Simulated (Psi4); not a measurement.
# C2H2BN (SMILES B[C]C#N): U-wB97M-V/def2-SVPD, part 2 of 2

Psi4 1.11. Earlier steps stand in the parts before.

## 3. The doublet anion

File c2h2bn.json:

```json
{
  "schema_name": "qcschema_input",
  "schema_version": 1,
  "molecule": {
    "schema_name": "qcschema_molecule",
    "schema_version": 2,
    "symbols": ["B", "C", "C", "N", "H", "H"],
    "geometry": [-1.08457051, 1.88511519, -0.35551418, 0.28247626, -0.48562182, 0.08314795, 1.48910419, -2.58091235, 0.48382658, 2.58934053, -4.50157329, 0.84903505, -1.87604451, 2.36652292, -2.36752448, -1.40028706, 3.31646935, 1.30702907],
    "molecular_charge": -1,
    "molecular_multiplicity": 2,
    "fix_symmetry": "c1",
    "fix_com": true,
    "fix_orientation": true
  },
  "driver": "energy",
  "model": {
    "method": "wb97m-v",
    "basis": "def2-SVPD"
  },
  "keywords": {
    "reference": "uks",
    "puream": true,
    "e_convergence": 1e-09,
    "d_convergence": 1e-08,
    "scf_type": "pk",
    "dft_radial_points": 99,
    "dft_spherical_points": 590,
    "maxiter": 200
  }
}
```

The run is started by

```bash
$ psi4 --qcschema c2h2bn.json -n 1 --memory 1600MB
```

stdout:

```text
Psi4 1.11 release

   => Loading Basis Set <=

    Name: DEF2-SVPD
    Role: ORBITAL
    Keyword: BASIS

         ---------------------------------------------------------
                                   SCF
                              UKS Reference
                        1 Threads,   1525 MiB Core
         ---------------------------------------------------------

  ==> Geometry <==

    Molecular point group: c1
    Full point group: C1

    Geometry (in Bohr), charge = -1, multiplicity = 2:

       Center              X                  Y                   Z               Mass
    ------------   -----------------  -----------------  -----------------  -----------------
         B           -1.084570510000     1.885115190000    -0.355514180000    11.009305360000
         C            0.282476260000    -0.485621820000     0.083147950000    12.000000000000
         C            1.489104190000    -2.580912350000     0.483826580000    12.000000000000
         N            2.589340530000    -4.501573290000     0.849035050000    14.003074004430
         H           -1.876044510000     2.366522920000    -2.367524480000     1.007825032230
         H           -1.400287060000     3.316469350000     1.307029070000     1.007825032230

  Running in c1 symmetry.

  Rotational constants: A =      8.16385  B =      0.10439  C =      0.10307 [cm^-1]
  Rotational constants: A = 244745.98535  B =   3129.54914  C =   3090.04191 [MHz]
  Nuclear repulsion =   74.560409635284302

  Charge       = -1
  Multiplicity = 2
  Electrons    = 27
  Nalpha       = 14
  Nbeta        = 13

  ==> Algorithm <==

  SCF Algorithm Type is PK.
  DIIS enabled.
  MOM disabled.
  Fractional occupation disabled.
  Guess Type is SAD.
  Energy threshold   = 1.00e-09
  Density threshold  = 1.00e-08
  Integral threshold = 1.00e-12

  ==> Primary Basis <==

  Basis Set: DEF2-SVPD
    Blend: DEF2-SVPD
    Number of shells: 40
    Number of basis functions: 96
    Number of Cartesian functions: 104
    Spherical Harmonics?: true
    Max angular momentum: 2

  ==> DFT Potential <==

   => LibXC <=

    Version 7.1.2

   => Composite Functional: WB97M-V <=

    wB97M-V Hyb-GGA Exchange-Correlation Functional

    Deriv               =              1
    GGA                 =           TRUE
    Meta                =           TRUE

    Exchange Hybrid     =           TRUE
    MP2 Hybrid          =          FALSE

   => Exchange-Correlation Functionals <=

    1.0000   wB97M-V exchange-correlation functional

   => Exact (HF) Exchange <=

    0.8500            HF,LR [omega = 0.3000]
    0.1500               HF

   => LibXC Density Thresholds  <==

    XC_HYB_MGGA_XC_WB97M_V:  1.00E-13

   => VV10 Non-Local Parameters <=

    VV10 B              =     6.0000E+00
    VV10 C              =     1.0000E-02

   => Molecular Quadrature <=

    Radial Scheme          =       TREUTLER
    Pruning Scheme         =           NONE
    Nuclear Scheme         =       TREUTLER

    Blocking Scheme        =         OCTREE
    BS radius alpha        =              1
    Pruning alpha          =              1
    Radial Points          =             99
    Spherical Points       =            590
    Total Points           =         338501
    Total Blocks           =           2474
    Max Points             =            256
    Max Functions          =             95
    Weights Tolerance      =       1.00E-15

  ==> Integral Setup <==

  Using in-core PK algorithm.
   Calculation information:
      Number of atoms:                   6
      Number of AO shells:              40
      Number of primitives:             68
      Number of atomic orbitals:       104
      Number of basis functions:        96

      Integral cutoff                 1.00e-12
      Number of threads:                 1

  Performing in-core PK
  Using 32524488 doubles for integral storage.
  We computed 321944 shell quartets total.
  Whereas there are 336610 unique shell quartets.

  Computing range-separated integrals for PK
  We computed 321944 wK shell quartets total.
  Whereas there are 336610 wK unique shell quartets.

  ==> DiskJK: Disk-Based J/K Matrices <==

    J tasked:                  Yes
    K tasked:                  Yes
    wK tasked:                 Yes
    Omega:               3.000E-01
    Memory [MiB]:              648
    Schwarz Cutoff:          1E-12

  Cached 20.0% of DFT collocation blocks in 0.410 [GiB].

  Minimum eigenvalue in the overlap matrix is 4.6582721836E-05.
  Reciprocal condition number of the overlap matrix is 6.2052308977E-06.
    Using symmetric orthogonalization.

  ==> Pre-Iterations <==

  SCF Guess: Superposition of Atomic Densities via on-the-fly atomic UHF (no occupation information).

   -------------------------
    Irrep   Nso     Nmo
   -------------------------
     A         96      96
   -------------------------
    Total      96      96
   -------------------------

  ==> Iterations <==

                        Total Energy        Delta E     RMS |[F,P]|

   @UKS iter SAD:  -155.59982548309208   -1.55600e+02   0.00000e+00
   @UKS iter   1:  -156.62200568013117   -1.02218e+00   5.37977e-03 ADIIS/DIIS
   @UKS iter   2:  -156.70697844372390   -8.49728e-02   4.35345e-03 ADIIS/DIIS
   @UKS iter   3:  -156.79145136444112   -8.44729e-02   9.91612e-04 ADIIS/DIIS
   @UKS iter   4:  -156.79595631408890   -4.50495e-03   4.08255e-04 ADIIS/DIIS
   @UKS iter   5:  -156.79701700222603   -1.06069e-03   1.44990e-04 ADIIS/DIIS
   @UKS iter   6:  -156.79731741218131   -3.00410e-04   5.07431e-05 DIIS
   @UKS iter   7:  -156.79738993432497   -7.25221e-05   2.98060e-05 DIIS
   @UKS iter   8:  -156.79741666900944   -2.67347e-05   1.78679e-05 DIIS
   @UKS iter   9:  -156.79743419397676   -1.75250e-05   9.52682e-06 DIIS
   @UKS iter  10:  -156.79744169157607   -7.49760e-06   3.41329e-06 DIIS
   @UKS iter  11:  -156.79744249493001   -8.03354e-07   1.27682e-06 DIIS
   @UKS iter  12:  -156.79744258596986   -9.10399e-08   5.21319e-07 DIIS
   @UKS iter  13:  -156.79744259996343   -1.39936e-08   2.41194e-07 DIIS
   @UKS iter  14:  -156.79744260221653   -2.25310e-09   9.36890e-08 DIIS
   @UKS iter  15:  -156.79744260250325   -2.86718e-10   3.32977e-08 DIIS
   @UKS iter  16:  -156.79744260252392   -2.06626e-11   2.49184e-08 DIIS
   @UKS iter  17:  -156.79744260252858   -4.66116e-12   7.24048e-09 DIIS
  Energy and wave function converged.

  ==> Post-Iterations <==

   Electrons on quadrature grid:
      Nalpha   =   13.9999999272 ; deviation = -7.281e-08
      Nbeta    =   12.9999999665 ; deviation = -3.345e-08
      Ntotal   =   26.9999998937 ; deviation = -1.063e-07

   @Spin Contamination Metric:   2.601917887E-02
   @S^2 Expected:                7.500000000E-01
   @S^2 Observed:                7.760191789E-01
   @S   Expected:                5.000000000E-01
   @S   Observed:                5.000000000E-01

    Orbital Energies [Eh]
    ---------------------

    Alpha Occupied:

       1A    -14.313049     2A    -10.196598     3A    -10.157763
       4A     -6.698356     5A     -0.818450     6A     -0.644807
       7A     -0.455268     8A     -0.310516     9A     -0.307109
      10A     -0.285454    11A     -0.284104    12A     -0.259450
      13A     -0.121225    14A     -0.100246

    Alpha Virtual:

      15A      0.179629    16A      0.229332    17A      0.240056
      18A      0.291825    19A      0.306114    20A      0.318333
      21A      0.319554    22A      0.353133    23A      0.355543
      24A      0.373195    25A      0.388699    26A      0.406434
      27A      0.436600    28A      0.455703    29A      0.487853
      30A      0.491610    31A      0.492001    32A      0.496055
      33A      0.520593    34A      0.541957    35A      0.547387
      36A      0.559932    37A      0.561389    38A      0.580366
      39A      0.587678    40A      0.591246    41A      0.592869
      42A      0.614687    43A      0.640194    44A      0.719739
      45A      0.734935    46A      0.752217    47A      0.760604
      48A      0.794212    49A      0.795276    50A      0.839052
      51A      0.865543    52A      0.873681    53A      0.883947
      54A      0.921422    55A      0.981020    56A      1.024124
      57A      1.032702    58A      1.163240    59A      1.212106
      60A      1.231451    61A      1.270482    62A      1.298450
      63A      1.304771    64A      1.369917    65A      1.434080
      66A      1.468862    67A      1.491526    68A      1.496636
      69A      1.535235    70A      1.564930    71A      1.638243
      72A      1.749334    73A      1.791232    74A      1.850319
      75A      1.875927    76A      1.944392    77A      1.979118
      78A      1.980772    79A      1.999479    80A      2.133329
      81A      2.169728    82A      2.179038    83A      2.235473
      84A      2.317919    85A      2.524221    86A      2.605586
      87A      2.619873    88A      2.730249    89A      2.734083
      90A      2.914008    91A      2.971628    92A      2.996224
      93A      3.419145    94A      3.474096    95A      3.525623
      96A      4.066633

    Beta Occupied:

       1A    -14.303483     2A    -10.199502     3A    -10.147857
       4A     -6.699668     5A     -0.804814     6A     -0.620214
       7A     -0.450154     8A     -0.299454     9A     -0.275976
      10A     -0.274500    11A     -0.269946    12A     -0.235363
      13A     -0.104113

    Beta Virtual:

      14A      0.179100    15A      0.179794    16A      0.231231
      17A      0.240234    18A      0.293113    19A      0.307522
      20A      0.320050    21A      0.322025    22A      0.352797
      23A      0.355999    24A      0.373841    25A      0.415300
      26A      0.428068    27A      0.438205    28A      0.456994
      29A      0.489228    30A      0.493107    31A      0.498043
      32A      0.499043    33A      0.522800    34A      0.545537
      35A      0.550306    36A      0.563680    37A      0.565657
      38A      0.580691    39A      0.591094    40A      0.594177
      41A      0.598437    42A      0.615600    43A      0.643368
      44A      0.719973    45A      0.736963    46A      0.753301
      47A      0.766399    48A      0.797225    49A      0.798860
      50A      0.841886    51A      0.866074    52A      0.875990
      53A      0.885369    54A      0.923497    55A      0.984565
      56A      1.039560    57A      1.046189    58A      1.172795
      59A      1.218224    60A      1.235748    61A      1.271641
      62A      1.306257    63A      1.316198    64A      1.373680
      65A      1.438808    66A      1.466381    67A      1.492659
      68A      1.511843    69A      1.545580    70A      1.595364
      71A      1.639372    72A      1.760688    73A      1.800764
      74A      1.856705    75A      1.891411    76A      1.952669
      77A      1.988781    78A      1.989759    79A      2.007650
      80A      2.137641    81A      2.181148    82A      2.192836
      83A      2.272926    84A      2.337674    85A      2.530448
      86A      2.621055    87A      2.644341    88A      2.762114
      89A      2.766550    90A      2.922756    91A      2.989959
      92A      3.009989    93A      3.430122    94A      3.502408
      95A      3.547731    96A      4.084984

    Final Occupation by Irrep:
              A
    DOCC [    13 ]
    SOCC [     1 ]
    NA   [    14 ]
    NB   [    13 ]

  @UKS Final Energy:  -156.79744260252858

   => Energetics <=

    Nuclear Repulsion Energy =             74.5604096352843015
    One-Electron Energy =                -363.1575914586348972
    Two-Electron Energy =                 147.5879833444058420
    DFT Exchange-Correlation Energy =     -15.8963953327888561
    Empirical Dispersion Energy =           0.0000000000000000
    VV10 Nonlocal Energy =                  0.1081512092050076
    Total Energy =                       -156.7974426025285766

  UHF NO Occupations:
  HONO-2 :   12  A 1.9954404
  HONO-1 :   13  A 1.9929314
  HONO-0 :   14  A 1.0000000
  LUNO+0 :   15  A 0.0070686
  LUNO+1 :   16  A 0.0045596
  LUNO+2 :   17  A 0.0005682
  LUNO+3 :   18  A 0.0003510

Computation Completed

Properties will be evaluated at   0.000000,   0.000000,   0.000000 [a0]

Properties computed using the SCF density matrix

 Multipole Moments:

 ------------------------------------------------------------------------------------
     Multipole            Electronic (a.u.)      Nuclear  (a.u.)        Total (a.u.)
 ------------------------------------------------------------------------------------

 L = 1.  Multiply by 2.5417464519 to convert [e a0] to [Debye]
 Dipole X            :        -20.9136039           20.0556823           -0.8579216
 Dipole Y            :         36.2918151          -34.8016498            1.4901652
 Dipole Z            :         -6.7869808            6.5070262           -0.2799545
 Magnitude           :                                                    1.7421241

 ------------------------------------------------------------------------------------

	total time  =        247 seconds =       4.12 minutes

    Psi4 run time: 0:04:06.57
```

The result, in JSON:

```text
{
 "driver": "energy",
 "model": {
  "method": "wb97m-v",
  "basis": "def2-SVPD"
 },
 "success": true,
 "return_result": -156.79744260252858,
 "properties": {
  "calcinfo_nbasis": 96,
  "calcinfo_nmo": 96,
  "calcinfo_nalpha": 14,
  "calcinfo_nbeta": 13,
  "calcinfo_natom": 6,
  "nuclear_repulsion_energy": 74.5604096352843,
  "return_energy": -156.79744260252858,
  "scf_one_electron_energy": -363.1575914586349,
  "scf_two_electron_energy": 147.58798334440584,
  "scf_vv10_energy": 0.10815120920500758,
  "scf_xc_energy": -15.896395332788856,
  "scf_dipole_moment": [-0.8579216446097, 1.4901652293682872, -0.2799545381012418],
  "scf_total_energy": -156.79744260252858,
  "scf_iterations": 17
 }
}
```

Run time: 4.1 min. Hardware: 1 thread of Intel Xeon Platinum 8375C at 2.90GHz (Ice Lake), shared host; peak memory 0.9 GiB.

## 4. Outcome

What follows sums up all 2 parts.

At U-wB97M-V/def2-SVPD:

```
                                          quantity          value
                      triplet C2H2BN: total energy  -156.69392 Eh
                     triplet C2H2BN: dipole moment         2.35 D
triplet C2H2BN: HOMO energy (highest over α and β)       -9.59 eV
 triplet C2H2BN: LUMO energy (lowest over α and β)       -2.84 eV
                              triplet C2H2BN: ⟨S²⟩          2.053
                       doublet anion: total energy  -156.79744 Eh
 doublet anion: HOMO energy (highest over α and β)       -2.73 eV
  doublet anion: LUMO energy (lowest over α and β)        4.87 eV
                               doublet anion: ⟨S²⟩          0.776
 vertical electron affinity (to the doublet anion)       2.817 eV
```

**Reading.** At fixed nuclei the extra electron is bound by 2.82 eV (65 kcal/mol).
